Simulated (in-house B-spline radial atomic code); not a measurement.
# Hs²⁺: excited configurations

Wanted: excitation energies of Hs²⁺ as differences of total energies (ΔSCF).

The numbers are computed with in-house B-spline radial atomic code version 1 (scalar-relativistic (spin-free one-electron X2C) wB97X, spin-polarised, spherical density, exact exchange averaged over the configuration, Fermi nucleus, basis-set limit), except any that are marked as measured or tabulated.

## (1) What is computed

| Quantity | Value |
| --- | --- |
| element | hassium (Z = 108) |
| charge | +2 |
| electrons | 106 |
| configuration | [Rn] 5f14 6d5 7s1 |
| Hamiltonian | scalar-relativistic (X2C) |
| nucleus | Fermi, rms radius 5.967 fm |

Outer shells as boxes (Hund's rule):

[Rn] 5f14 6d5 7s1
```
[Rn] core
5f [↑↓][↑↓][↑↓][↑↓][↑↓][↑↓][↑↓]
6d [↑ ][↑ ][↑ ][↑ ][↑ ]
7s [↑ ]
```

Where spins are not typed, each open shell is filled with up spins first.

## (2) Reference run

Settings of the run:

```ini
Z = 108
electrons = 106.0
configuration = [Rn] 5f14 6d5 7s1
hamiltonian = x2c
method = wb97x
spin_polarised = True
nucleus = fermi
rms_radius = 5.966643181944908
mass_number = 269
atomic_mass = 269.133649
speed_of_light = 137.035999084
exact_exchange = averaged over the configuration
```

On the command line:

```bash
$ python run_scf.py task.json out
```

task.json lists these runs, among others, and the program works through them in turn.

The program writes no log. Results of the run, from its result record (rounded, main fields):

```text
status: converged
scf [iteration, energy, orbital gradient]:
  - [1, -42609.9920966, 2.71]
  - [2, -42615.7640526, 0.328]
  - [3, -42616.3030569, 0.108]
  - [4, -42616.3467432, 0.0442]
  - [5, -42616.3522794, 0.00988]
  - [6, -42616.3528998, 0.0016]
  - [7, -42616.352918, 0.000162]
  - [8, -42616.3529188, 0.000102]
  - [9, -42616.3529191, 1.19e-05]
  - [10, -42616.3529191, 1.47e-06]
  - [11, -42616.3529191, 1.53e-07]
energy [hartree]: {"total": -42616.3529191, "kinetic": 58575.7607398, "nuclear": -115935.516492, "coulomb": 15411.7210262, "exact_exchange": -117.744282381, "xc": -550.573910829}
orbitals [hartree, bohr; first row names the columns]:
  - ["name", "occ", "eps", "<r>", "<r^2>", "<1/r>", "r_max"]
  - ["1s up", 1.0, -6368.9251, 0.0094683, 0.00013509, 209.76, 0.0046536]
  - ["1s down", 1.0, -6368.924, 0.0094683, 0.00013509, 209.76, 0.0046536]
  - ["2s up", 1.0, -1274.2892, 0.042851, 0.0022569, 51.944, 0.036546]
  - ["2s down", 1.0, -1274.282, 0.042851, 0.0022569, 51.944, 0.036546]
  - ["2p up", 3.0, -997.0424, 0.042425, 0.0022345, 31.124, 0.032279]
  - ["2p down", 3.0, -997.03592, 0.042424, 0.0022345, 31.124, 0.032279]
  - ["3s up", 1.0, -339.08578, 0.11377, 0.015004, 17.57, 0.10612]
  - ["3s down", 1.0, -339.08323, 0.11377, 0.015004, 17.569, 0.10612]
  - ["3p up", 3.0, -264.34941, 0.12136, 0.017239, 12.184, 0.11228]
  - ["3p down", 3.0, -264.34705, 0.12136, 0.017239, 12.184, 0.11228]
  - ["3d up", 5.0, -209.33601, 0.11315, 0.014962, 10.587, 0.093398]
  - ["3d down", 5.0, -209.33112, 0.11315, 0.014962, 10.587, 0.0934]
  - ["4s up", 1.0, -95.539565, 0.24464, 0.067799, 7.2627, 0.23549]
  - ["4s down", 1.0, -95.533382, 0.24465, 0.0678, 7.2624, 0.2355]
  - ["4p up", 3.0, -71.126636, 0.26957, 0.082728, 5.4567, 0.25828]
  - ["4p down", 3.0, -71.121189, 0.26956, 0.082725, 5.4567, 0.25828]
  - ["4d up", 5.0, -50.436959, 0.28069, 0.090629, 4.7548, 0.26282]
  - ["4d down", 5.0, -50.429857, 0.28069, 0.090627, 4.7548, 0.26283]
  - ["5s up", 1.0, -24.415354, 0.48874, 0.26738, 3.2511, 0.47229]
  - ["5s down", 1.0, -24.400665, 0.48883, 0.26748, 3.2505, 0.47231]
  - ["5p up", 3.0, -16.327236, 0.55688, 0.34831, 2.5357, 0.53211]
  - ["5p down", 3.0, -16.31571, 0.55702, 0.34846, 2.5347, 0.53219]
  - ["4f up", 7.0, -31.562325, 0.26812, 0.083017, 4.3738, 0.22218]
  - ["4f down", 7.0, -31.557027, 0.2681, 0.083007, 4.3739, 0.22218]
  - ["5d up", 5.0, -8.9923552, 0.63828, 0.46209, 2.1083, 0.59177]
  - ["5d down", 5.0, -8.9820349, 0.63818, 0.46176, 2.1078, 0.592]
  - ["6s up", 1.0, -4.7749856, 1.0346, 1.1948, 1.3684, 0.9591]
  - ["6s down", 1.0, -4.71288, 1.0262, 1.175, 1.3831, 0.9552]
  - ["6p up", 3.0, -2.7139997, 1.2919, 1.8739, 1.0182, 1.159]
  - ["6p down", 3.0, -2.5802484, 1.2705, 1.8099, 1.0393, 1.1458]
  - ["5f up", 7.0, -2.4818069, 0.80534, 0.76354, 1.6221, 0.67135]
  - ["5f down", 7.0, -2.4584249, 0.79707, 0.74488, 1.6343, 0.6707]
  - ["6d up", 5.0, -1.0248044, 1.8668, 3.9828, 0.68191, 1.5634]
  - ["7s up", 1.0, -1.0153295, 2.4616, 6.7628, 0.52804, 2.2195]
sum_r [bohr^k]: {"-1": 1158.76, "1": 54.57516, "2": 60.90277}
```

It took 2.9 s on 1 thread, shared host.

## (3) [Rn] 5f13 6d5 6f1 7s1

Settings: those of step 2 with these lines changed.

```diff
@@ -2,3 +2,3 @@
 electrons = 106.0
-configuration = [Rn] 5f14 6d5 7s1
+configuration = [Rn] 5f13 6d5 6f1 7s1
 hamiltonian = x2c
```

Results of the run:

```text
status: converged
scf [iteration, energy, orbital gradient]:
  - [1, -42606.9219368, 2.71]
  - [2, -42613.416245, 0.3]
  - [3, -42614.0147231, 0.112]
  - [4, -42614.0817728, 0.0445]
  - [5, -42614.0910771, 0.0106]
  - [6, -42614.092086, 0.00178]
  - [7, -42614.0921218, 0.000237]
  - [8, -42614.0921242, 6.1e-05]
  - [9, -42614.0921243, 1.28e-05]
  - [10, -42614.0921243, 2.25e-06]
  - [11, -42614.0921243, 4.47e-07]
energy [hartree]: {"total": -42614.0921243, "kinetic": 58574.9463862, "nuclear": -115879.395179, "coulomb": 15357.5413251, "exact_exchange": -117.262653981, "xc": -549.922002413}
orbitals [hartree, bohr; first row names the columns]:
  - ["name", "occ", "eps", "<r>"]
  - ["1s up", 1.0, -6369.4524, 0.0094683]
  - ["1s down", 1.0, -6369.451, 0.0094683]
  - ["2s up", 1.0, -1274.8368, 0.042852]
  - ["2s down", 1.0, -1274.8278, 0.042852]
  - ["2p up", 3.0, -997.58981, 0.042425]
  - ["2p down", 3.0, -997.58158, 0.042425]
  - ["3s up", 1.0, -339.66152, 0.11378]
  - ["3s down", 1.0, -339.64848, 0.11377]
  - ["3p up", 3.0, -264.92575, 0.12137]
  - ["3p down", 3.0, -264.9116, 0.12136]
  - ["3d up", 5.0, -209.91144, 0.11315]
  - ["3d down", 5.0, -209.89542, 0.11315]
  - ["4s up", 1.0, -96.106245, 0.24463]
  - ["4s down", 1.0, -96.092469, 0.24464]
  - ["4p up", 3.0, -71.690557, 0.26955]
  - ["4p down", 3.0, -71.678421, 0.26954]
  - ["4d up", 5.0, -51.000716, 0.28067]
  - ["4d down", 5.0, -50.985587, 0.28065]
  - ["5s up", 1.0, -24.973475, 0.48848]
  - ["5s down", 1.0, -24.928284, 0.48845]
  - ["5p up", 3.0, -16.87471, 0.55614]
  - ["5p down", 3.0, -16.827411, 0.55614]
  - ["4f up", 7.0, -32.13112, 0.26807]
  - ["4f down", 7.0, -32.113198, 0.26809]
  - ["5d up", 5.0, -9.5213856, 0.63608]
  - ["5d down", 5.0, -9.4682528, 0.63583]
  - ["6s up", 1.0, -5.1925215, 1.0232]
  - ["6s down", 1.0, -5.0966402, 1.0161]
  - ["6p up", 3.0, -3.0678722, 1.2632]
  - ["6p down", 3.0, -2.9065458, 1.2464]
  - ["5f up", 7.0, -2.9671603, 0.79104]
  - ["5f down", 6.0, -2.9101557, 0.78441]
  - ["6d up", 5.0, -1.2753179, 1.753]
  - ["6f up", 1.0, -0.31096189, 4.7875]
  - ["7s up", 1.0, -1.1832819, 2.3402]
sum_r [bohr^k]: {"-1": 1158.243, "1": 57.49035, "2": 82.6289}
energy_minus_base [hartree]: 2.26079478
```

Wall time 3.1 s (1 thread, shared host).

energy_minus_base is the energy less that of the reference run.

## (4) Run with [Rn] 5f14 6d5 8d1

Settings: those of step 3 with these lines changed.

```diff
@@ -2,3 +2,3 @@
 electrons = 106.0
-configuration = [Rn] 5f13 6d5 6f1 7s1
+configuration = [Rn] 5f14 6d5 8d1
 hamiltonian = x2c
```

Results of the run:

```text
status: converged
scf [iteration, energy, orbital gradient]:
  - [1, -42609.0395723, 2.71]
  - [2, -42614.9552472, 0.328]
  - [3, -42615.4902606, 0.108]
  - [4, -42615.5345096, 0.0442]
  - [5, -42615.5394699, 0.00997]
  - [6, -42615.5401764, 0.00159]
  - [7, -42615.5401972, 0.000476]
  - [8, -42615.5401948, 0.000445]
  - [9, -42615.5402038, 3.02e-05]
  - [10, -42615.5402038, 2.54e-05]
  - [11, -42615.5402038, 2.13e-05]
  - [12, -42615.5402038, 1.13e-06]
  - [13, -42615.5402038, 3.48e-07]
energy [hartree]: {"total": -42615.5402038, "kinetic": 58573.9923301, "nuclear": -115907.282997, "coulomb": 15385.7737116, "exact_exchange": -117.588658106, "xc": -550.43459015}
orbitals [hartree, bohr; first row names the columns]:
  - ["name", "occ", "eps", "<r>"]
  - ["1s up", 1.0, -6369.1765, 0.0094683]
  - ["1s down", 1.0, -6369.1771, 0.0094683]
  - ["2s up", 1.0, -1274.536, 0.042851]
  - ["2s down", 1.0, -1274.5292, 0.042851]
  - ["2p up", 3.0, -997.28936, 0.042425]
  - ["2p down", 3.0, -997.28283, 0.042424]
  - ["3s up", 1.0, -339.33187, 0.11377]
  - ["3s down", 1.0, -339.32992, 0.11377]
  - ["3p up", 3.0, -264.59578, 0.12136]
  - ["3p down", 3.0, -264.59369, 0.12136]
  - ["3d up", 5.0, -209.58234, 0.11315]
  - ["3d down", 5.0, -209.57746, 0.11315]
  - ["4s up", 1.0, -95.7857, 0.24464]
  - ["4s down", 1.0, -95.780114, 0.24465]
  - ["4p up", 3.0, -71.373054, 0.26957]
  - ["4p down", 3.0, -71.367919, 0.26956]
  - ["4d up", 5.0, -50.683434, 0.28069]
  - ["4d down", 5.0, -50.676502, 0.28069]
  - ["5s up", 1.0, -24.660863, 0.48874]
  - ["5s down", 1.0, -24.646949, 0.48883]
  - ["5p up", 3.0, -16.572867, 0.55682]
  - ["5p down", 3.0, -16.561925, 0.55701]
  - ["4f up", 7.0, -31.808769, 0.26812]
  - ["4f down", 7.0, -31.80368, 0.2681]
  - ["5d up", 5.0, -9.2372579, 0.63821]
  - ["5d down", 5.0, -9.2280023, 0.63814]
  - ["6s up", 1.0, -5.0179211, 1.0355]
  - ["6s down", 1.0, -4.9562345, 1.026]
  - ["6p up", 3.0, -2.9559158, 1.2846]
  - ["6p down", 3.0, -2.8221256, 1.269]
  - ["5f up", 7.0, -2.726288, 0.80506]
  - ["5f down", 7.0, -2.7034441, 0.79672]
  - ["6d up", 5.0, -1.2440517, 1.8126]
  - ["8d up", 1.0, -0.22578561, 9.1847]
sum_r [bohr^k]: {"-1": 1158.495, "1": 60.99663, "2": 147.512}
energy_minus_base [hartree]: 0.812715281
```

Run time: 3.9 s. Hardware: 1 thread, shared host.

## (5) Configuration [Xe] 4f14 5d10 5f14 6s2 6p5 6d5 7s1 8p1

Settings: those of step 4 with these lines changed.

```diff
@@ -2,3 +2,3 @@
 electrons = 106.0
-configuration = [Rn] 5f14 6d5 8d1
+configuration = [Xe] 4f14 5d10 5f14 6s2 6p5 6d5 7s1 8p1
 hamiltonian = x2c
```

Results of the run:

```text
status: converged
scf [iteration, energy, orbital gradient]:
  - [1, -42607.0114013, 2.71]
  - [2, -42613.4944794, 0.316]
  - [3, -42613.9962624, 0.11]
  - [4, -42614.0473955, 0.0442]
  - [5, -42614.0544615, 0.0101]
  - [6, -42614.0551339, 0.00149]
  - [7, -42614.0551558, 0.000741]
  - [8, -42614.0551637, 0.000602]
  - [9, -42614.0551657, 0.000267]
  - [10, -42614.0551664, 3.35e-05]
  - [11, -42614.0551665, 3.8e-05]
  - [12, -42614.0551665, 3.18e-05]
  - [13, -42614.0551665, 2.49e-05]
  - [14, -42614.0551665, 3.2e-07]
energy [hartree]: {"total": -42614.0551665, "kinetic": 58572.8554049, "nuclear": -115889.975509, "coulomb": 15370.6884706, "exact_exchange": -117.361440918, "xc": -550.262091741}
orbitals [hartree, bohr; first row names the columns]:
  - ["name", "occ", "eps", "<r>"]
  - ["1s up", 1.0, -6369.3478, 0.0094683]
  - ["1s down", 1.0, -6369.3428, 0.0094683]
  - ["2s up", 1.0, -1274.6959, 0.042851]
  - ["2s down", 1.0, -1274.6857, 0.042851]
  - ["2p up", 3.0, -997.44991, 0.042424]
  - ["2p down", 3.0, -997.4392, 0.042424]
  - ["3s up", 1.0, -339.48422, 0.11377]
  - ["3s down", 1.0, -339.47896, 0.11377]
  - ["3p up", 3.0, -264.74784, 0.12136]
  - ["3p down", 3.0, -264.74247, 0.12136]
  - ["3d up", 5.0, -209.73406, 0.11315]
  - ["3d down", 5.0, -209.7265, 0.11315]
  - ["4s up", 1.0, -95.937996, 0.24464]
  - ["4s down", 1.0, -95.927136, 0.24465]
  - ["4p up", 3.0, -71.524964, 0.26957]
  - ["4p down", 3.0, -71.514788, 0.26956]
  - ["4d up", 5.0, -50.83517, 0.28069]
  - ["4d down", 5.0, -50.823742, 0.28068]
  - ["5s up", 1.0, -24.814049, 0.48871]
  - ["5s down", 1.0, -24.789282, 0.48887]
  - ["5p up", 3.0, -16.725084, 0.55685]
  - ["5p down", 3.0, -16.704992, 0.55709]
  - ["4f up", 7.0, -31.959765, 0.26812]
  - ["4f down", 7.0, -31.95093, 0.2681]
  - ["5d up", 5.0, -9.3897867, 0.6382]
  - ["5d down", 5.0, -9.3700554, 0.63752]
  - ["5f up", 7.0, -2.8749405, 0.802]
  - ["5f down", 7.0, -2.8330627, 0.79164]
  - ["6s up", 1.0, -5.1654215, 1.0305]
  - ["6s down", 1.0, -5.0383617, 1.0201]
  - ["6p up", 3.0, -3.0795489, 1.2742]
  - ["6p down", 2.0, -2.8934784, 1.2571]
  - ["6d up", 5.0, -1.3169041, 1.7607]
  - ["7s up", 1.0, -1.2292207, 2.3217]
  - ["8p up", 1.0, -0.34705014, 6.4529]
sum_r [bohr^k]: {"-1": 1158.341, "1": 58.93264, "2": 101.5089}
energy_minus_base [hartree]: 2.29775264
```

Run time: 4.1 s. Hardware: 1 thread, shared host.

## (6) Run with [Rn] 5f14 6d5 8p1

Settings: those of step 5 with these lines changed.

```diff
@@ -2,3 +2,3 @@
 electrons = 106.0
-configuration = [Xe] 4f14 5d10 5f14 6s2 6p5 6d5 7s1 8p1
+configuration = [Rn] 5f14 6d5 8p1
 hamiltonian = x2c
```

Results of the run:

```text
status: converged
scf [iteration, energy, orbital gradient]:
  - [1, -42609.1366498, 2.71]
  - [2, -42615.0693946, 0.327]
  - [3, -42615.6016213, 0.108]
  - [4, -42615.6453036, 0.0442]
  - [5, -42615.6513654, 0.00985]
  - [6, -42615.651956, 0.00156]
  - [7, -42615.6519735, 0.000159]
  - [8, -42615.6519746, 0.000103]
  - [9, -42615.651975, 2.49e-05]
  - [10, -42615.651975, 3.91e-06]
  - [11, -42615.651975, 7.34e-05]
  - [12, -42615.651975, 1.52e-05]
  - [13, -42615.651975, 3.57e-05]
  - [14, -42615.651975, 8.47e-05]
  - [15, -42615.651975, 7.89e-05]
  - [16, -42615.651975, 8.28e-05]
  - [17, -42615.651975, 0.00011]
  - [18, -42615.651975, 4.01e-06]
  - [19, -42615.651975, 0.000125]
  - [20, -42615.651975, 0.000124]
  - [21, -42615.651975, 0.000124]
  - [22, -42615.651975, 0.000114]
  - [23, -42615.651975, 1.5e-06]
  - [24, -42615.651975, 0.000121]
  - [25, -42615.651975, 0.000107]
  - [26, -42615.651975, 6.38e-05]
  - [27, -42615.651975, 2.95e-05]
  - [28, -42615.651975, 0.000117]
  - [29, -42615.651975, 0.000106]
  - [30, -42615.651975, 4.56e-05]
  - [31, -42615.651975, 0.000122]
  - [32, -42615.651975, 0.000122]
  - [33, -42615.651975, 0.00012]
  - [34, -42615.651975, 0.000117]
  - [35, -42615.651975, 0.000122]
  - [36, -42615.651975, 0.000125]
  - [37, -42615.651975, 5.63e-06]
  - [38, -42615.651975, 8.89e-05]
  - [39, -42615.651975, 8.74e-05]
  - [40, -42615.651975, 0.000125]
  - [41, -42615.651975, 0.000109]
  - [42, -42615.651975, 6.99e-05]
  - [43, -42615.651975, 7.06e-05]
  - [44, -42615.651975, 6.91e-05]
  - [45, -42615.651975, 6.52e-05]
  - "... 9 more rows left out ..."
energy [hartree]: {"total": -42615.651975, "kinetic": 58574.1464336, "nuclear": -115911.972264, "coulomb": 15390.211534, "exact_exchange": -117.589516723, "xc": -550.44816147}
orbitals [hartree, bohr; first row names the columns]:
  - ["name", "occ", "eps", "<r>"]
  - ["1s up", 1.0, -6369.1334, 0.0094683]
  - ["1s down", 1.0, -6369.1338, 0.0094683]
  - ["2s up", 1.0, -1274.4935, 0.042851]
  - ["2s down", 1.0, -1274.4867, 0.042851]
  - ["2p up", 3.0, -997.24686, 0.042425]
  - ["2p down", 3.0, -997.24032, 0.042424]
  - ["3s up", 1.0, -339.28956, 0.11377]
  - ["3s down", 1.0, -339.28756, 0.11377]
  - ["3p up", 3.0, -264.55347, 0.12136]
  - ["3p down", 3.0, -264.55132, 0.12136]
  - ["3d up", 5.0, -209.54002, 0.11315]
  - ["3d down", 5.0, -209.53515, 0.11315]
  - ["4s up", 1.0, -95.743396, 0.24464]
  - ["4s down", 1.0, -95.737764, 0.24465]
  - ["4p up", 3.0, -71.33076, 0.26957]
  - ["4p down", 3.0, -71.325567, 0.26956]
  - ["4d up", 5.0, -50.64111, 0.28069]
  - ["4d down", 5.0, -50.634167, 0.28069]
  - ["5s up", 1.0, -24.618628, 0.48874]
  - ["5s down", 1.0, -24.604656, 0.48883]
  - ["5p up", 3.0, -16.530653, 0.55683]
  - ["5p down", 3.0, -16.519639, 0.55701]
  - ["4f up", 7.0, -31.766454, 0.26812]
  - ["4f down", 7.0, -31.761346, 0.2681]
  - ["5d up", 5.0, -9.1951099, 0.63822]
  - ["5d down", 5.0, -9.1857365, 0.63814]
  - ["6s up", 1.0, -4.9762218, 1.0354]
  - ["6s down", 1.0, -4.914277, 1.026]
  - ["6p up", 3.0, -2.9139021, 1.2848]
  - ["6p down", 3.0, -2.7804089, 1.2692]
  - ["5f up", 7.0, -2.6842714, 0.80508]
  - ["5f down", 7.0, -2.661287, 0.79677]
  - ["6d up", 5.0, -1.2035633, 1.8144]
  - ["8p up", 1.0, -0.33709596, 6.6099]
sum_r [bohr^k]: {"-1": 1158.538, "1": 58.43291, "2": 101.2601}
energy_minus_base [hartree]: 0.700944166
```

Run time: 15 s. Hardware: 1 thread, shared host.

## (7) Run with [Rn] 5f13 6d5 7s1 7d1

Settings: those of step 6 with these lines changed.

```diff
@@ -2,3 +2,3 @@
 electrons = 106.0
-configuration = [Rn] 5f14 6d5 8p1
+configuration = [Rn] 5f13 6d5 7s1 7d1
 hamiltonian = x2c
```

Results of the run:

```text
status: converged
scf [iteration, energy, orbital gradient]:
  - [1, -42607.1026829, 2.71]
  - [2, -42613.5152808, 0.301]
  - [3, -42614.096608, 0.113]
  - [4, -42614.1614268, 0.0446]
  - [5, -42614.1690376, 0.0108]
  - [6, -42614.1699754, 0.00172]
  - [7, -42614.1699977, 0.00024]
  - [8, -42614.1699981, 7.61e-05]
  - [9, -42614.1699983, 1.32e-05]
  - [10, -42614.1699983, 1.11e-06]
  - [11, -42614.1699983, 2.54e-07]
energy [hartree]: {"total": -42614.1699983, "kinetic": 58575.022173, "nuclear": -115878.702828, "coulomb": 15356.6950414, "exact_exchange": -117.261066982, "xc": -549.923317829}
orbitals [hartree, bohr; first row names the columns]:
  - ["name", "occ", "eps", "<r>"]
  - ["1s up", 1.0, -6369.4587, 0.0094683]
  - ["1s down", 1.0, -6369.4573, 0.0094683]
  - ["2s up", 1.0, -1274.8433, 0.042852]
  - ["2s down", 1.0, -1274.8341, 0.042852]
  - ["2p up", 3.0, -997.59633, 0.042425]
  - ["2p down", 3.0, -997.58789, 0.042425]
  - ["3s up", 1.0, -339.6689, 0.11378]
  - ["3s down", 1.0, -339.6559, 0.11377]
  - ["3p up", 3.0, -264.93316, 0.12137]
  - ["3p down", 3.0, -264.91905, 0.12136]
  - ["3d up", 5.0, -209.91882, 0.11315]
  - ["3d down", 5.0, -209.90275, 0.11315]
  - ["4s up", 1.0, -96.113957, 0.24463]
  - ["4s down", 1.0, -96.100062, 0.24464]
  - ["4p up", 3.0, -71.698285, 0.26955]
  - ["4p down", 3.0, -71.686038, 0.26954]
  - ["4d up", 5.0, -51.008482, 0.28067]
  - ["4d down", 5.0, -50.993205, 0.28065]
  - ["5s up", 1.0, -24.981538, 0.48847]
  - ["5s down", 1.0, -24.936186, 0.48845]
  - ["5p up", 3.0, -16.882724, 0.55614]
  - ["5p down", 3.0, -16.835372, 0.55614]
  - ["4f up", 7.0, -32.138875, 0.26807]
  - ["4f down", 7.0, -32.120909, 0.26809]
  - ["5d up", 5.0, -9.5293954, 0.63609]
  - ["5d down", 5.0, -9.4762293, 0.63584]
  - ["6s up", 1.0, -5.2024379, 1.0235]
  - ["6s down", 1.0, -5.1050059, 1.0163]
  - ["6p up", 3.0, -3.0795014, 1.2632]
  - ["6p down", 3.0, -2.916232, 1.2471]
  - ["5f up", 7.0, -2.9756519, 0.79129]
  - ["5f down", 6.0, -2.9183097, 0.78454]
  - ["6d up", 5.0, -1.2859533, 1.7481]
  - ["7s up", 1.0, -1.1923555, 2.3393]
  - ["7d up", 1.0, -0.39075569, 4.9573]
sum_r [bohr^k]: {"-1": 1158.237, "1": 57.64, "2": 83.32603}
energy_minus_base [hartree]: 2.18292086
```

Wall time 3.2 s (1 thread, shared host).

## (8) Energies above the reference

| net move | configuration | 2|M_S|+1 | energy above the reference (eV) | largest <r> (bohr) |
| --- | --- | --- | --- | --- |
| 7s → 8p | [Rn] 5f14 6d5 8p1 | 7 | 19.074 | 6.61 |
| 7s → 8d | [Rn] 5f14 6d5 8d1 | 7 | 22.115 | 9.18 |
| 5f → 7d | [Rn] 5f13 6d5 7s1 7d1 | 9 | 59.400 | 4.96 |
| 5f → 6f | [Rn] 5f13 6d5 6f1 7s1 | 9 | 61.519 | 4.79 |
| 6p → 8p | [Xe] 4f14 5d10 5f14 6s2 6p5 6d5 7s1 8p1 | 9 | 62.525 | 6.45 |

**Reading.** The lowest of them is 7s → 8p at 19.074 eV and the highest 6p → 8p at 62.525 eV. 3 of them lie more than 60 % above minus the reference's highest level (27.629 eV), in the range where a state can decay by emitting an electron. The reference has 2|M_S|+1 = 7; 3 of the configurations differ from it in spin. These are spherical averages at the typed spins, not spectroscopic levels.

Members of this set that are not shown: 3 did not converge.
